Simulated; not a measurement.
# InSbCO: the cost of one run

Computed with an electronic-structure code (DFT PBE+D3(BJ), scalar-relativistic, plane waves, PAW, unless a step's input says otherwise).

16 further runs of the same task are left out: 1 that didn't finish, 15 set aside as unsound or not needed. Runs told in other sessions of the task aren't counted.

### Step 1. Starting point

Symmetry: Cm, No. 8, monoclinic system. Conventional cell: a = 8.046 Å, b = 4.645 Å, c = 18.775 Å, α = 90.00°, β = 90.00°, γ = 90.00°. In (site symmetry m) has 1 C at 2.29 Å in its first shell of neighbours. Sb (site symmetry m) has 3 In at 2.79 Å and 1 C at 2.96 Å in its first shell of neighbours. Around C (site symmetry m) lie 1 O at 1.16 Å. O (site symmetry m) has 1 C at 1.16 Å in its first shell of neighbours.

Structure file:

```
CELL_PARAMETERS angstrom
4.64532 0.00000 0.00000
-2.32266 4.02297 0.00000
0.00000 0.00000 18.77456
ATOMIC_POSITIONS crystal
In 0.33333 0.66667 0.25431
Sb 0.66667 0.33333 0.21305
C 0.00000 0.50000 0.35338
O 0.00000 0.50000 0.41517
```

This is the geometry of the first run shown, built on a cell relaxed beforehand with the same method.

### Step 2. Plan of the line

Atoms count from 1 in the order of the input.

CO stands on one site of a rigid substrate while its tilt and height are varied at a fixed bond length.

First coordinate, tilt of the C3-O4 axis from the surface normal: 7 values from 0 to 90 °. Second coordinate, height of C3 above the plane of In1: 6 values from 1.42 to 2.97 Å.

Nothing else is relaxed. Points are written as (first, second).

### Step 3. Point (0°, 1.86 Å)

A dipole layer in the vacuum cancels the field that periodic copies would set up if the slab's two faces differ.

input.yaml reads:

```yaml
crystal:
  lattice:
    - [4.6453220799, 0.0, 0.0]
    - [-2.32266104, 4.0229669299, 0.0]
    - [0.0, 0.0, 18.77455784]
  atoms:
    - { symbol: In, position: [0.3333333333, 0.6666666667, 0.2543100019] }
    - { symbol: Sb, position: [0.6666666667, 0.3333333333, 0.2130542852] }
    - { symbol: C, position: [0.0, 0.5, 0.3533802445] }
    - { symbol: O, position: [0.0, 0.5, 0.4151659872] }
basis:
  ecutwfc: 420
kpoints:
  mp_grid: { grid: [6, 6, 1] }
hamiltonian:
  xc: pbe
  pseudopotentials: { kind: paw, paw: { folder: soft_1 } }
  dispersion: d3bj
scf:
  occupations: { method: gaussian, width: 0.05 }
output:
  forces: true
  eigenvalues: true
efield:
  axis: 3
  dipole_correction: true
  ramp_width: 0.04
```

Run with:

```console
> dft run input.yaml --threads 1 --pin off --max-ram 3072MiB --backend cpu --events-out ev --progress --plain --runs-dir out
```

Q: Estimate wall time and peak memory on 1 thread of Arm Neoverse V1, shared host.

About 11 s, with a peak of 0.47 GiB.
